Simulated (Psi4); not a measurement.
# GaH3 (SMILES [GaH3]): QCISD/pcSseg-1, part 2 of 2

Psi4 1.11.

## Step 3: The distorted shape, same level

Contents of gah3.py:

```python
import psi4

psi4.set_memory(1600000000)
psi4.set_num_threads(1)
psi4.set_output_file('run.log', False)

m = psi4.geometry("""
0 1
Ga     0.069934     0.131348    -0.004090
H      1.308934     0.490048     0.888210
H     -0.552100    -1.477800    -0.009700
H     -0.601866     1.234948    -0.893190
""")

psi4.set_options(dict(basis='pcSseg-1', reference='rhf', freeze_core=True, scf_type='pk'))

result, w = psi4.energy("qcisd", return_wfn=True)
print('E =', round(result, 9))
```

On the command line:

```console
$ python gah3.py
```

run.log:

```text
INFO     [psi4.driver.driver:534] Return energy(): -1924.932604101486

    h
    h
    h

    -----------------------------------------------------------------------

    Memory:     1.5 GiB
    Threads:    1
                ecpint, einsums, f̶o̶r̶t̶e̶, gauxc, gcp, g̶d̶m̶a̶, geometric, g̶p̶u̶_̶d̶f̶c̶c̶,
                i̶n̶t̶e̶g̶r̶a̶t̶o̶r̶x̶x̶, i̶p̶i̶, libefp, m̶d̶i̶, m̶p̶2̶d̶, m̶r̶c̶c̶, ooo,
                o̶p̶e̶n̶f̶e̶r̶m̶i̶o̶n̶p̶s̶i̶4̶, pcmsolver, p̶s̶i̶4̶f̶o̶c̶k̶c̶i̶, p̶s̶i̶x̶a̶s̶,
                p̶y̶e̶i̶n̶s̶u̶m̶s̶, r̶e̶s̶p̶, s̶i̶m̶i̶n̶t̶, s̶n̶s̶m̶p̶2̶,
                v̶2̶r̶d̶m̶_̶c̶a̶s̶s̶c̶f̶

   => Loading Basis Set <=

    Name: PCSSEG-1
    Role: ORBITAL
    Keyword: BASIS

         ---------------------------------------------------------
                                   SCF
                              RHF Reference
                        1 Threads,   1525 MiB Core
         ---------------------------------------------------------

  ==> Geometry <==

    Molecular point group: c1
    Full point group: C1

    Geometry (in Angstrom), charge = 0, multiplicity = 1:

       Center              X                  Y                   Z               Mass
    ------------   -----------------  -----------------  -----------------  -----------------
         GA           0.000768086290     0.002056970776     0.000033758033    68.925573500000
         H            1.239768086290     0.360756970776     0.892333758033     1.007825032230
         H           -0.621265913710    -1.607091029224    -0.005576241967     1.007825032230
         H           -0.671031913710     1.105656970776    -0.889066241967     1.007825032230

  Running in c1 symmetry.

  Rotational constants: A =      4.53335  B =      3.97688  C =      2.11846 [cm^-1]
  Rotational constants: A = 135906.31381  B = 119223.90991  C =  63509.88683 [MHz]
  Nuclear repulsion =   30.993268898943938

  Charge       = 0
  Multiplicity = 1
  Electrons    = 34
  Nalpha       = 17
  Nbeta        = 17

  ==> Algorithm <==

  SCF Algorithm Type is PK.
  DIIS enabled.
  MOM disabled.
  Fractional occupation disabled.
  Guess Type is SAD.
  Energy threshold   = 1.00e-08
  Density threshold  = 1.00e-08
  Integral threshold = 1.00e-12

  ==> Primary Basis <==

  Basis Set: PCSSEG-1
    Blend: PCSSEG-1
    Number of shells: 24
    Number of basis functions: 56
    Number of Cartesian functions: 59
    Spherical Harmonics?: true
    Max angular momentum: 2

  ==> Integral Setup <==

  Using in-core PK algorithm.
   Calculation information:
      Number of atoms:                   4
      Number of AO shells:              24
      Number of primitives:             50
      Number of atomic orbitals:        59
      Number of basis functions:        56

      Integral cutoff                 1.00e-12
      Number of threads:                 1

  Performing in-core PK
  Using 2548812 doubles for integral storage.
  We computed 45150 shell quartets total.
  Whereas there are 45150 unique shell quartets.

  ==> DiskJK: Disk-Based J/K Matrices <==

    J tasked:                  Yes
    K tasked:                  Yes
    wK tasked:                  No
    Memory [MiB]:             1144
    Schwarz Cutoff:          1E-12

  Minimum eigenvalue in the overlap matrix is 2.0287467848E-02.
  Reciprocal condition number of the overlap matrix is 5.5334833225E-03.
    Using symmetric orthogonalization.

  ==> Pre-Iterations <==

  SCF Guess: Superposition of Atomic Densities via on-the-fly atomic UHF (no occupation information).

   -------------------------
    Irrep   Nso     Nmo
   -------------------------
     A         56      56
   -------------------------
    Total      56      56
   -------------------------

  ==> Iterations <==

                        Total Energy        Delta E     RMS |[F,P]|

   @RHF iter SAD: -1920.32244323896589   -1.92032e+03   0.00000e+00
   @RHF iter   1: -1923.24527935870401   -2.92284e+00   4.83112e-02 DIIS/ADIIS
   @RHF iter   2: -1923.09319000134565    1.52089e-01   5.91244e-02 DIIS/ADIIS
   @RHF iter   3: -1924.71760004149428   -1.62441e+00   2.58071e-03 DIIS/ADIIS
   @RHF iter   4: -1924.72471844032020   -7.11840e-03   3.55417e-04 DIIS/ADIIS
   @RHF iter   5: -1924.72497171264740   -2.53272e-04   6.72746e-05 DIIS
   @RHF iter   6: -1924.72498073229485   -9.01965e-06   8.38801e-06 DIIS
   @RHF iter   7: -1924.72498089782334   -1.65528e-07   1.33808e-06 DIIS
   @RHF iter   8: -1924.72498090479962   -6.97628e-09   1.73615e-07 DIIS
   @RHF iter   9: -1924.72498090487488   -7.52607e-11   1.91738e-08 DIIS
   @RHF iter  10: -1924.72498090487534   -4.54747e-13   2.50969e-09 DIIS
  Energy and wave function converged.

  ==> Post-Iterations <==

    Orbital Energies [Eh]
    ---------------------

    Doubly Occupied:

       1A   -378.730293     2A    -48.081838     3A    -42.450926
       4A    -42.447766     5A    -42.447528     6A     -6.370167
       7A     -4.489287     8A     -4.481875     9A     -4.481499
      10A     -1.206010    11A     -1.201644    12A     -1.201248
      13A     -1.195218    14A     -1.193919    15A     -0.595231
      16A     -0.436046    17A     -0.418038

    Virtual:

      18A      0.031669    19A      0.147687    20A      0.171336
      21A      0.174301    22A      0.274183    23A      0.362491
      24A      0.363900    25A      0.418450    26A      0.419709
      27A      0.484948    28A      0.519377    29A      0.525202
      30A      0.528135    31A      0.713351    32A      0.897453
      33A      0.949885    34A      1.547834    35A      1.556126
      36A      1.593072    37A      1.636193    38A      1.655054
      39A      2.137975    40A      2.213613    41A      2.296085
      42A      2.314539    43A      2.380248    44A      2.395277
      45A      2.602253    46A      2.847205    47A      2.967479
      48A      5.153927    49A      5.366073    50A      5.382208
      51A     29.175757    52A     29.288203    53A     29.304020
      54A    131.380541    55A    131.462008    56A    131.476043

    Final Occupation by Irrep:
              A
    DOCC [    17 ]
    NA   [    17 ]
    NB   [    17 ]

  @RHF Final Energy: -1924.72498090487534

   => Energetics <=

    Nuclear Repulsion Energy =             30.9932688989439384
    One-Electron Energy =               -2748.5794332083387417
    Two-Electron Energy =                 792.8611834045195792
    Total Energy =                      -1924.7249809048753377

Computation Completed

Properties will be evaluated at   0.000000,   0.000000,   0.000000 [a0]

Properties computed using the SCF density matrix

 Multipole Moments:

 ------------------------------------------------------------------------------------
     Multipole            Electronic (a.u.)      Nuclear  (a.u.)        Total (a.u.)
 ------------------------------------------------------------------------------------

 L = 1.  Multiply by 2.5417464519 to convert [e a0] to [Debye]
 Dipole X            :          0.1066542           -0.0542712            0.0523830
 Dipole Y            :          0.2837755           -0.1453407            0.1384348
 Dipole Z            :          0.0039442           -0.0023853            0.0015589
 Magnitude           :                                                    0.1480223

 ------------------------------------------------------------------------------------

	total time  =          1 seconds =       0.02 minutes
 MINTS: Wrapper to libmints.

   Calculation information:
      Number of threads:                 1
      Number of atoms:                   4
      Number of AO shells:              24
      Number of SO shells:              24
      Number of primitives:             50
      Number of atomic orbitals:        59
      Number of basis functions:        56

      Number of irreps:                  1
      Integral cutoff                 1.00e-12
      Number of functions per irrep: [  56 ]

 OEINTS: Overlap, kinetic, potential, dipole, and quadrupole integrals
         stored in file 35.

      Computing two-electron integrals...done
      Computed 946321 non-zero two-electron integrals.
        Stored in file 33.

        ==> Transform all two-electron integrals <==

	Presorting SO-basis two-electron integrals.
	Sorting File: SO Ints (nn|nn) nbuckets = 1
	Constructing frozen core operators
	Starting first half-transformation.
	Sorting half-transformed integrals.
	First half integral transformation complete.
	Starting second half-transformation.
	Two-electron integral transformation complete.

	total time  =          0 seconds =       0.00 minutes

        **********************************************************
        *                                                        *
        *                   CCSD Integral Sort                   *
        *                                                        *
        **********************************************************

        CC integral sort will use                     27.85 mb

        Number of (ab|cd) temporary files:                2
        Number of (ab|ci) temporary files:                3
        Starting temporary file number:                 270

        Initial sort........done.

        Sort (IJ|KL)........done.
        Sort (IJ|KA) 1/2....done.
        Sort (IJ|KA) 2/2....done.
        Sort (IA|JB)........done.
        Sort (IJ|AB)........done.
        Sort (IA|BC) 1/3....done.
        Sort (IA|BC) 2/3....done.
        Sort (IA|BC) 3/3....done.
        Sort (AB|CD) 1/2....done.
        Sort (AB|CD) 2/2....done.

	total time  =          0 seconds =       0.00 minutes

        *****************************************************
        *                                                   *
        *                       QCISD                       *
        *                                                   *
        *****************************************************

  ==> Input parameters <==

        Freeze core orbitals?                 yes
        Use frozen natural orbitals?           no
        r_convergence:                  1.000e-07
        e_convergence:                  1.000e-06
        Number of DIIS vectors:                 8
        Number of frozen core orbitals:         9
        Number of active occupied orbitals:     8
        Number of active virtual orbitals:     39
        Number of frozen virtual orbitals:      0

  ==> Memory <==

        available memory =                           1525.88 mb
        minimum memory requirements for QCISD =         2.26 mb

  ==> Define tiling <==

        v(ab,cd) diagrams will be evaluated in   1 blocks.
        v(ab,ci) diagrams will be evaluated in   1 blocks over ov2.
        v(ab,ci) diagrams will be evaluated in   1 blocks over ov.

  Allocate cpu memory (     6.90 mb).....done.
  Initialize cpu memory..................done.

  ==> MP4(SDQ) <==

        1st-order doubles amplitudes...............done.
        MP2 energy.................................done.
        MP3 energy.................................done.
        2nd-order singles and doubles amplitudes...done.
        MP4(SD)....................................done.
        MP4(Q).....................................done.

  Begin singles and doubles quadratic ci iterations

   Iter  DIIS          Energy       d(Energy)          |d(T)|     time
      0   0 1   -0.2068837220   -0.2068837220    0.0226188702        0
      1   1 1   -0.2057018997    0.0011818224    0.0103243151        0
      2   2 1   -0.2073693947   -0.0016674950    0.0044358912        0
      3   3 1   -0.2076769528   -0.0003075580    0.0022277917        0
      4   4 1   -0.2076157891    0.0000611637    0.0002912770        0
      5   5 1   -0.2076213571   -0.0000055680    0.0000905684        0
      6   6 1   -0.2076236334   -0.0000022763    0.0000237827        0
      7   7 1   -0.2076232620    0.0000003714    0.0000055865        0
      8   8 1   -0.2076231667    0.0000000952    0.0000023189        0
      9   8 2   -0.2076231840   -0.0000000173    0.0000004738        0
     10   8 3   -0.2076231908   -0.0000000068    0.0000001396        0
     11   8 4   -0.2076231966   -0.0000000058    0.0000000407        1

  QCISD iterations converged!

        T1 diagnostic:                         0.012685493033
        D1 diagnostic:                         0.027950811974

        OS MP2 correlation energy:            -0.143137304289
        SS MP2 correlation energy:            -0.048844024693
        MP2 correlation energy:               -0.191981328982
      * MP2 total energy:                  -1924.916962233857

        OS MP2.5 correlation energy:          -0.147105184823
        SS MP2.5 correlation energy:          -0.045661312066
        MP2.5 correlation energy:             -0.192766496888
      * MP2.5 total energy:                -1924.917747401764

        OS MP3 correlation energy:            -0.151073065356
        SS MP3 correlation energy:            -0.042478599439
        MP3 correlation energy:               -0.193551664795
      * MP3 total energy:                  -1924.918532569670

        OS MP4(SDQ) correlation energy:       -0.161269210596
        SS MP4(SDQ) correlation energy:       -0.045831953274
        MP4(SDQ) correlation energy:          -0.208165871278
      * MP4(SDQ) total energy:             -1924.933146776153

        OS QCISD correlation energy:          -0.161535475524
        SS QCISD correlation energy:          -0.046087721087
        QCISD correlation energy:             -0.207623196611
      * QCISD total energy:                -1924.932604101486

  Total time for QCISD iterations:       0.16 s (user)
                                         0.23 s (system)
                                            1 s (total)

  Time per iteration:                    0.01 s (user)
                                         0.02 s (system)
                                         0.09 s (total)

	total time  =          2 seconds =       0.03 minutes
```

The script printed:

```text
E = -1924.932604101
```

Run time: 3.9 s. Hardware: 1 thread of Intel Xeon Platinum 8488C (Sapphire Rapids), shared host; peak memory 0.25 GiB.

## Step 4: Summary of results

The summary covers parts 1 to 2.

Level: QCISD/pcSseg-1, 9 core orbitals frozen.

```
                                                          quantity           value
                                         first shape: total energy  -1924.93887 Eh
                  first shape: HOMO energy (Hartree–Fock orbitals)       -11.75 eV
                  first shape: LUMO energy (Hartree–Fock orbitals)         0.92 eV
                first shape: HOMO–LUMO gap (Hartree–Fock orbitals)        12.67 eV
          first shape: correlation energy (9 core orbitals frozen)      -208.4 mEh
                                        first shape: T1 diagnostic           0.012
                                     distorted shape: total energy  -1924.93260 Eh
              distorted shape: HOMO energy (Hartree–Fock orbitals)       -11.38 eV
              distorted shape: LUMO energy (Hartree–Fock orbitals)         0.86 eV
            distorted shape: HOMO–LUMO gap (Hartree–Fock orbitals)        12.24 eV
      distorted shape: correlation energy (9 core orbitals frozen)      -207.6 mEh
                                    distorted shape: T1 diagnostic           0.013
energy change with the Ga1–H3 bond stretched from 1.568 to 1.725 Å        0.170 eV
```

In words: With the Ga1–H3 bond stretched from 1.568 to 1.725 Å the energy rises by 0.17 eV (16.4 kJ/mol). The first shape isn't relaxed at this level, so the change isn't measured from a minimum.
